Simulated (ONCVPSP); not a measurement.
# Pseudopotential generation for Ga: ONCV, PBEsol

Do these settings give a usable potential? It is generated, then checked for transferability, scattering, ghosts and hardness.

The numbers are computed with ONCVPSP 4.0.1.1 (patched build) (PBEsol, scalar-relativistic, spin-unpolarised reference atom).

## (1) Starting point

The settings as typed:

| Item | Value |
| --- | --- |
| element | gallium (Ga, Z = 31) |
| type | optimised norm-conserving Vanderbilt (ONCV) |
| frozen core | [Ne] |
| valence charge | 21 |
| reference configuration | 3s2 3p6 3d10 4s2 4p1 |
| partial waves | 3s+4s: rc 1.30 bohr, ncon 4, nbas 8, qcut 9 1/bohr, 2 projectors; 3p+4p: rc 1.05 bohr, ncon 5, nbas 9, qcut 16.6 1/bohr, 2 projectors; 3d: rc 1.00 bohr, ncon 5, nbas 10, qcut 16.9 1/bohr, 2 projectors, debl 2.4 Ha |
| local potential | polynomial inside 0.80 bohr (lpopt 5, dvloc0 0 Ha) |
| core correction | polynomial model core, fcfact 0.2 |

The outer shells as boxes (Hund's rule for the drawing; the calculation is spin-unpolarised):

```
[Ne] core
3s [↑↓]
3p [↑↓][↑↓][↑↓]
3d [↑↓][↑↓][↑↓][↑↓][↑↓]
4s [↑↓]
4p [↑ ][  ][  ]
```

## (2) Generating the potential

Ga.dat

```
# ATOM AND REFERENCE CONFIGURATION
# atsym  z   nc   nv     iexc    psfile
  Ga 31.00    3    5  -116133      upf
#
#   n    l    f
    1    0    2.00
    2    0    2.00
    2    1    6.00
    3    0    2.00
    3    1    6.00
    3    2   10.00
    4    0    2.00
    4    1    1.00
#
# PSEUDOPOTENTIAL AND OPTIMIZATION
# lmax
    2
#
#   l,   rc,      ep,       ncon, nbas, qcut
    0    1.30    0.00    4    8    9.00
    1    1.05    0.00    5    9   16.60
    2    1.00    0.00    5   10   16.90
#
# LOCAL POTENTIAL
# lloc, lpopt,  rc(5),   dvloc0
    4    5    0.80    0.00
#
# VANDERBILT-KLEINMAN-BYLANDER PROJECTORs
# l, nproj, debl
    0    2    2.60
    1    2    2.40
    2    2    2.40
#
# MODEL CORE CHARGE
# icmod, fcfact, rcfact
    1    0.20    0.00
#
# LOG DERIVATIVE ANALYSIS
# epsh1, epsh2, depsh
   -7.00    5.00    0.04
#
# OUTPUT GRID
# rlmax, drl
    6.00    0.01
#
# TEST CONFIGURATIONS
# ncnf
    4
# nvcnf
#   n    l    f
    5
    3    0    2.00
    3    1    6.00
    3    2   10.00
    4    0    2.00
    4    1    0.00
#
    5
    3    0    2.00
    3    1    6.00
    3    2   10.00
    4    0    1.00
    4    1    0.00
#
    5
    3    0    2.00
    3    1    6.00
    3    2   10.00
    4    0    0.00
    4    1    0.00
#
    5
    3    0    2.00
    3    1    6.00
    3    2    9.00
    4    0    2.00
    4    1    1.00
#
```

Started as:

```sh
$ oncvpsp.x < Ga.dat > Ga.out
```

Output in Ga.out (without the consistency checks and plot data):

```text
ONCVPSP  (Optimized Norm-Conservinng Vanderbilt PSeudopotential)
scalar-relativistic version 4.0.1.1, modified

#   n    l    f        energy (Ha)
    1    0    2.00    -3.7561965E+02
    2    0    2.00    -4.6348649E+01
    2    1    6.00    -4.0359209E+01
    3    0    2.00    -5.4307204E+00
    3    1    6.00    -3.6264969E+00
    3    2   10.00    -7.0419174E-01
    4    0    2.00    -3.2937413E-01
    4    1    1.00    -9.4479440E-02

Reference configufation results
  iterations    32
  all-electron total energy (Ha)   -1.94245904D+03

Begin loop to  construct optimized pseudo wave functions
and semi-local pseudopoentials for all angular momenta

Calculating optimized projector #   1

 for l=   0

    Fraction of norm inside rc  0.983876
    Optimizing pswf for qcut=   9.00 a_B^-1,  ecut=  40.46 Ha
    Residual kinetic energy error=  9.35D-07 Ha

    Energy error per electron        Cutoff
         Ha          eV             Ha
         0.01000     0.27211       16.11
         0.00100     0.02721       20.48
         0.00010     0.00272       24.04
         0.00001     0.00027       27.33

Calculating optimized projector #   2

 for l=   0

    Fraction of norm inside rc  0.089547
    Optimizing pswf for qcut=   9.00 a_B^-1,  ecut=  40.46 Ha
    Residual kinetic energy error=  8.81D-06 Ha

    Energy error per electron        Cutoff
         Ha          eV             Ha
         0.01000     0.27211       11.71
         0.00100     0.02721       16.13
         0.00010     0.00272       30.50
         0.00001     0.00027       39.94

Calculating optimized projector #   1

 for l=   1

    Fraction of norm inside rc  0.901446
    Optimizing pswf for qcut=  16.62 a_B^-1,  ecut= 138.07 Ha
    Residual kinetic energy error=  3.78D-08 Ha

    Energy error per electron        Cutoff
         Ha          eV             Ha
         0.01000     0.27211       41.76
         0.00100     0.02721       51.75
         0.00010     0.00272       87.40
         0.00001     0.00027      107.30

Calculating optimized projector #   2

 for l=   1

    Fraction of norm inside rc  0.016538
    Optimizing pswf for qcut=  16.62 a_B^-1,  ecut= 138.07 Ha
    Residual kinetic energy error=  2.55D-09 Ha

    Energy error per electron        Cutoff
         Ha          eV             Ha
         0.01000     0.27211       26.45
         0.00100     0.02721       39.10
         0.00010     0.00272       49.57
         0.00001     0.00027       80.48

   Wellstate for l =  2  n =  5
     eigenvalue =   1.6958
     asymptotic potential =   2.1958
     half-point radius =  3.7396

Calculating optimized projector #   1

 for l=   2

    Fraction of norm inside rc  0.741155
    Optimizing pswf for qcut=  16.89 a_B^-1,  ecut= 142.61 Ha
    Residual kinetic energy error=  3.69D-06 Ha

    Energy error per electron        Cutoff
         Ha          eV             Ha
         0.01000     0.27211       96.08
         0.00100     0.02721      113.22
         0.00010     0.00272      126.30
         0.00001     0.00027      137.19

Calculating optimized projector #   2

 for l=   2

    Fraction of norm inside rc  0.042741
    Optimizing pswf for qcut=  16.89 a_B^-1,  ecut= 142.61 Ha
    Residual kinetic energy error=  1.61D-06 Ha

    Energy error per electron        Cutoff
         Ha          eV             Ha
         0.01000     0.27211       80.61
         0.00100     0.02721      102.84
         0.00010     0.00272      120.07
         0.00001     0.00027      133.01

Construct Vanderbilt / Kleinmman-Bylander projectors

B matrix Hermiticity error, ll=   0
   1   2    7.5522E-04

  Orthonormal projector coefficients  1.3124E+01  2.2600E+00

B matrix Hermiticity error, ll=   1
   1   2    3.2449E-04

  Orthonormal projector coefficients  7.0902E+00  7.3172E-01

B matrix Hermiticity error, ll=   2
   1   2   -2.8670E-04

  Orthonormal projector coefficients -1.8140E+01 -4.6410E+00

Model core correction analysis
  based on d2Exc/dn_idn_j

d2excae - all-electron derivatives

   -4.422560D-02   -4.141232D-02   -3.217302D-02   -1.827642D-03
   -7.629864D-04
   -4.143256D-02   -4.011247D-02   -3.156541D-02   -1.817954D-03
   -7.476855D-04
   -3.231038D-02   -3.171264D-02   -2.905824D-02   -1.800728D-03
   -6.259957D-04
   -2.157578D-03   -2.265289D-03   -2.437236D-03   -5.366931D-04
   -1.141724D-04
   -8.744229D-04   -9.014812D-04   -8.594555D-04   -1.586813D-04
   -3.980530D-05

d2excps - pseudofunction derivatives with no core correction

   -5.668904D-02   -4.284707D-02   -3.542530D-02   -2.949079D-03
   -9.209107D-04
   -4.286832D-02   -4.139007D-02   -3.543392D-02   -1.887519D-03
   -7.966775D-04
   -3.556280D-02   -3.558107D-02   -3.142032D-02   -1.888233D-03
   -7.232071D-04
   -3.279676D-03   -2.334871D-03   -2.524700D-03   -6.190656D-04
   -1.210256D-04
   -1.032325D-03   -9.504323D-04   -9.565866D-04   -1.655509D-04
   -4.168327D-05

rms 2nd derivative error    2.969018E-03

Polynomial model core charge

d2excps - pseudofunction derivatives with core correction

   -4.057008D-02   -3.851303D-02   -3.298065D-02   -1.769173D-03
   -7.636628D-04
   -3.853308D-02   -3.939555D-02   -3.404823D-02   -1.582976D-03
   -7.245225D-04
   -3.311771D-02   -3.419536D-02   -3.036978D-02   -1.721222D-03
   -6.735845D-04
   -2.099008D-03   -2.030322D-03   -2.357685D-03   -5.325824D-04
   -1.100553D-04
   -8.750278D-04   -8.782754D-04   -9.069630D-04   -1.545805D-04
   -3.912122D-05

rms 2nd derivative error    1.359083E-03

Pseudoatom total energy -258.675267

Diagnostic tests using Vanderbilt-Kleinman-Bylander pseudopotentials
  1 or more projectors used as specified by nproj input data

   l    rcore       rmatch      e in        delta e   norm test  slope test

   0   1.3037487   1.3433333  -5.4307204   0.0000096   1.0002961   1.0002568
   0   1.3037487   1.3433333  -0.3293741   0.0000046   1.0000351   1.0000252

   1   1.0511546   1.0830699  -3.6264969   0.0002311   1.0001371   1.0002019
   1   1.0511546   1.0830699  -0.0944794   0.0000192   1.0003462   1.0001353

   2   1.0020346   1.0324586  -0.7041917  -0.0000163   1.0001851   1.0002031
   2   1.0020346   1.0324586   1.6958083  -0.0000014   1.0004271   1.0004271

 Testing for bound ghosts
   n   l    E NL Schr. Eq   E Basis Diag.   E Cutoff

   1   0       -5.430711       -5.430710    155.99
   2   0       -0.329369       -0.255980    155.99

   2   1       -3.626266       -3.626233    358.63
   3   1       -0.094460        0.330787    358.63

   3   2       -0.704208       -0.697882    552.06

 Testing for highly-localized positive-energy ghosts
       l    <radius>/rc     E Basis Diag.   E Cutoff

Test configuration 0

   n   l     f        eae           eps        diff
   1   0  2.0000 -375.61965393
   2   0  2.0000  -46.34864928
   2   1  6.0000  -40.35920948
   3   0  2.0000   -5.43072042   -5.43071083    9.58D-06
   3   1  6.0000   -3.62649692   -3.62626585    2.31D-04
   3   2 10.0000   -0.70419174   -0.70420803   -1.63D-05
   4   0  2.0000   -0.32937413   -0.32936948    4.64D-06
   4   1  1.0000   -0.09447944   -0.09446021    1.92D-05

    Total energies and differences
      AE_ref= -1.94245904D+03  AE_tst= -1.94245904D+03  dif=  0.00D+00
      PS_ref= -2.58675267D+02  PS_tst= -2.58675267D+02  dif= -1.65D-11
      PSP excitation error=  1.65D-11

Test configuration 1

   n   l     f        eae           eps        diff
   1   0  2.0000 -375.92733777
   2   0  2.0000  -46.65355864
   2   1  6.0000  -40.66447422
   3   0  2.0000   -5.73608184   -5.73576540    3.16D-04
   3   1  6.0000   -3.93199529   -3.93164676    3.49D-04
   3   2 10.0000   -1.00907077   -1.00909995   -2.92D-05
   4   0  2.0000   -0.60131681   -0.60128367    3.31D-05

    Total energies and differences
      AE_ref= -1.94245904D+03  AE_tst= -1.94225032D+03  dif=  2.09D-01
      PS_ref= -2.58675267D+02  PS_tst= -2.58466543D+02  dif=  2.09D-01
      PSP excitation error=  3.01D-06

Test configuration 2

   n   l     f        eae           eps        diff
   1   0  2.0000 -376.37605627
   2   0  2.0000  -47.09223196
   2   1  6.0000  -41.10399110
   3   0  2.0000   -6.17882276   -6.17883212   -9.36D-06
   3   1  6.0000   -4.37474556   -4.37433518    4.10D-04
   3   2 10.0000   -1.44746884   -1.44773803   -2.69D-04
   4   0  1.0000   -0.95668758   -0.95664487    4.27D-05

    Total energies and differences
      AE_ref= -1.94245904D+03  AE_tst= -1.94147356D+03  dif=  9.85D-01
      PS_ref= -2.58675267D+02  PS_tst= -2.57689745D+02  dif=  9.86D-01
      PSP excitation error= -4.07D-05

Test configuration 3

psatom: WARNING lschvkbb convergence error n,l,iter=   3   1   4
ea(ii),et,emin,emax -1.028441E-01 -1.131285E-01 -1.131285E-01 -1.131285E-01
run_config: WARNING for fully non-local PS atom, stg. 1
 WARNING no output for configuration 4

Test configuration 4

   n   l     f        eae           eps        diff
   1   0  2.0000 -376.33193440
   2   0  2.0000  -47.09367464
   2   1  6.0000  -41.10126073
   3   0  2.0000   -6.11857165   -6.12274611   -4.17D-03
   3   1  6.0000   -4.30653983   -4.30688330   -3.43D-04
   3   2  9.0000   -1.35728092   -1.35545355    1.83D-03
   4   0  2.0000   -0.71135253   -0.71153037   -1.78D-04
   4   1  1.0000   -0.40894435   -0.40893276    1.16D-05

    Total energies and differences
      AE_ref= -1.94245904D+03  AE_tst= -1.94144070D+03  dif=  1.02D+00
      PS_ref= -2.58675267D+02  PS_tst= -2.57657513D+02  dif=  1.02D+00
      PSP excitation error=  5.93D-04
```

Run time: 5.6 s. Hardware: 1 thread of Neoverse-V1, shared host.

Partial waves on a coarse radial grid (AE all-electron, PS pseudo):

| r (bohr) | 3d AE | 3d PS | 3p AE | 3p PS |
| --- | --- | --- | --- | --- |
| 0.065 | 0.0545 | 0.0120 | -0.5110 | 0.0468 |
| 0.130 | 0.2443 | 0.0874 | -0.6763 | 0.1788 |
| 0.195 | 0.4895 | 0.2561 | -0.3454 | 0.3756 |
| 0.260 | 0.7162 | 0.5011 | 0.1598 | 0.6070 |
| 0.325 | 0.8911 | 0.7681 | 0.6278 | 0.8389 |
| 0.390 | 1.0080 | 0.9944 | 0.9749 | 1.0401 |
| 0.455 | 1.0726 | 1.1377 | 1.1893 | 1.1877 |
| 0.520 | 1.0955 | 1.1895 | 1.2905 | 1.2709 |
| 0.585 | 1.0877 | 1.1698 | 1.3065 | 1.2904 |
| 0.650 | 1.0590 | 1.1111 | 1.2650 | 1.2569 |
| 0.715 | 1.0168 | 1.0409 | 1.1877 | 1.1852 |
| 0.780 | 0.9666 | 0.9741 | 1.0909 | 1.0906 |
| 0.845 | 0.9122 | 0.9134 | 0.9858 | 0.9859 |
| 0.910 | 0.8563 | 0.8562 | 0.8800 | 0.8799 |
| 0.975 | 0.8007 | 0.8005 | 0.7780 | 0.7779 |
| 1.040 | 0.7464 | 0.7462 | 0.6826 | 0.6826 |
| 1.105 | 0.6942 | 0.6941 | 0.5954 | 0.5953 |
| 1.170 | 0.6446 | 0.6444 | 0.5167 | 0.5167 |
| 1.235 | 0.5977 | 0.5976 | 0.4466 | 0.4466 |
| 1.300 | 0.5537 | 0.5536 | 0.3848 | 0.3847 |
| 1.365 | 0.5126 | 0.5125 | 0.3306 | 0.3305 |
| 1.430 | 0.4742 | 0.4742 | 0.2833 | 0.2833 |
| 1.495 | 0.4386 | 0.4385 | 0.2423 | 0.2423 |
| 1.560 | 0.4056 | 0.4055 | 0.2069 | 0.2069 |
| 1.625 | 0.3749 | 0.3749 | 0.1764 | 0.1764 |
| 1.690 | 0.3466 | 0.3465 | 0.1502 | 0.1502 |

Densities times 4π (e/bohr³); a dash where the program caps the true core:

| r (bohr) | pseudo valence | true core | model core |
| --- | --- | --- | --- |
| 0.065 | 34.76 | – | 645.7 |
| 0.195 | 67.28 | – | 429 |
| 0.325 | 117.6 | 98.31 | 94.92 |
| 0.455 | 118.4 | 8.034 | 8.034 |
| 0.585 | 78.27 | 0.6088 | 0.6088 |
| 0.715 | 42.55 | 0.0454 | 0.0454 |
| 0.845 | 22.25 | 0.003407 | 0.003407 |
| 0.975 | 11.75 | 0.0002596 | 0.0002596 |
| 1.105 | 6.394 | 2.016e-05 | 2.016e-05 |
| 1.235 | 3.667 | 1.614e-06 | 1.614e-06 |
| 1.365 | 2.253 | 1e-07 | 1e-07 |
| 1.495 | 1.483 | 0 | 0 |
| 1.625 | 1.04 | 0 | 0 |

## (3) Transferability, from the output's test configurations

1 test gave no usable energy difference (3s2 3p6 3d10 4s0 4p0).

The tests as a table, with energies relative to 3s2 3p6 3d10 4s2 4p1.

| valence configuration | charge | ΔE all-electron (eV) | error AE − PS (meV) |
| --- | --- | --- | --- |
| 3s2 3p6 3d10 4s2 4p0 | +1 | 5.680 | +0.1 |
| 3s2 3p6 3d10 4s1 4p0 | +2 | 26.816 | -1.1 |
| 3s2 3p6 3d9 4s2 4p1 | +1 | 27.711 | +16 |

## (4) Logarithmic derivatives

Taken from the files of the generation run. The phase is arctan(r·R′/R) of the radial function R, unwrapped, with energies in Ha. A pole is an energy at which the radial function vanishes at the test radius. The pseudo phase is shifted by a multiple of π to meet the all-electron one at the reference energy. Levels narrower than the energy grid can be missing from the poles. The last column is the largest difference on the grid between −0.5 and +0.5 Ha.

| channel | radius (bohr) | reference (Ha) | poles AE | poles PS | window around the reference with phases within 0.05 rad (Ha) | largest difference near zero (rad) |
| --- | --- | --- | --- | --- | --- | --- |
| s | 1.32 | -0.33 | -5.17 | -5.17 | the whole range | 0.000 |
| p | 1.06 | -0.09 | -2.36 | -2.36 | the whole range | 0.000 |
| d | 1.01 | -0.70 | 0.99 | 0.99 | the whole range | 0.000 |

Phases (rad) along the scan:

| E (Ha) | s AE | s PS | d AE | d PS |
| --- | --- | --- | --- | --- |
| -6.96 | 1.172 | 1.172 | 1.189 | 1.189 |
| -6.32 | 0.990 | 0.990 | 1.157 | 1.157 |
| -5.68 | -0.720 | -0.720 | 1.117 | 1.117 |
| -5.04 | -1.629 | -1.629 | 1.063 | 1.063 |
| -4.40 | -1.771 | -1.771 | 0.989 | 0.989 |
| -3.76 | -1.848 | -1.848 | 0.876 | 0.876 |
| -3.12 | -1.917 | -1.917 | 0.691 | 0.691 |
| -2.48 | -1.995 | -1.995 | 0.353 | 0.353 |
| -1.84 | -2.098 | -2.099 | -0.225 | -0.225 |
| -1.20 | -2.253 | -2.253 | -0.825 | -0.825 |
| -0.56 | -2.507 | -2.507 | -1.191 | -1.191 |
| 0.08 | -2.935 | -2.935 | -1.397 | -1.397 |
| 0.72 | -3.492 | -3.492 | -1.528 | -1.528 |
| 1.36 | -3.931 | -3.932 | -1.625 | -1.625 |
| 2.00 | -4.192 | -4.194 | -1.706 | -1.706 |
| 2.64 | -4.347 | -4.349 | -1.783 | -1.783 |
| 3.28 | -4.447 | -4.450 | -1.865 | -1.865 |
| 3.92 | -4.517 | -4.520 | -1.961 | -1.961 |
| 4.56 | -4.569 | -4.572 | -2.086 | -2.086 |

## (5) Plane-wave cutoff and ghosts

From the same output: the cutoffs (Ha) at which the residual kinetic energy of the hardest occupied pseudo-wave falls to 1 and 0.1 mHa per electron are 113 Ha and 126 Ha.

The program's own ghost test: no bound ghost flagged; no localised positive-energy state flagged.

Cutoff (Ha) at which the first wave of each channel reaches a given error (Ha per electron):

| error | s | p | d |
| --- | --- | --- | --- |
| 1.0e-02 | 16.1 | 41.8 | 96.1 |
| 3.2e-03 | 18.3 | 47.1 | 105.3 |
| 1.0e-03 | 20.5 | 51.8 | 113.2 |
| 3.2e-04 | 22.4 | 59.2 | 120.3 |
| 1.0e-04 | 24.0 | 87.4 | 126.3 |
| 3.2e-05 | 25.6 | 99.0 | 131.7 |
| 1.0e-05 | 27.3 | 107.3 | 137.2 |

## (6) Results

```
                                                quantity                                               value
  cutoffs for 1 and 0.1 mHa per electron, occupied waves                                   113 Ha and 126 Ha
                                            bound ghosts                                          none found
                                          GHOST(+) flags                                  none at low energy
                            largest test error (AE − PS)  +16 meV, for 3s2 3p6 3d9 4s2 4p1 (1 test unsolved)
largest phase difference near zero energy, channels read                                           0.000 rad
 rms error of d²Exc/dn², without and with the model core                                   2.97 and 1.36 mHa
```

In words: By total energies transferability is good where solved: the largest error is 16 meV on 27.7 eV, for 3s2 3p6 3d9 4s2 4p1. Of the tests 1 gave no usable energy difference, which is a warning in itself. By its cutoff, 113 Ha for the looser tolerance, it is very hard. At the looser tolerance the 3d wave is the slowest; 3p needs 52 Ha. The program's ghost test flags no bound state. Near zero energy the phases of the channels with partial waves agree within 0.001 rad.
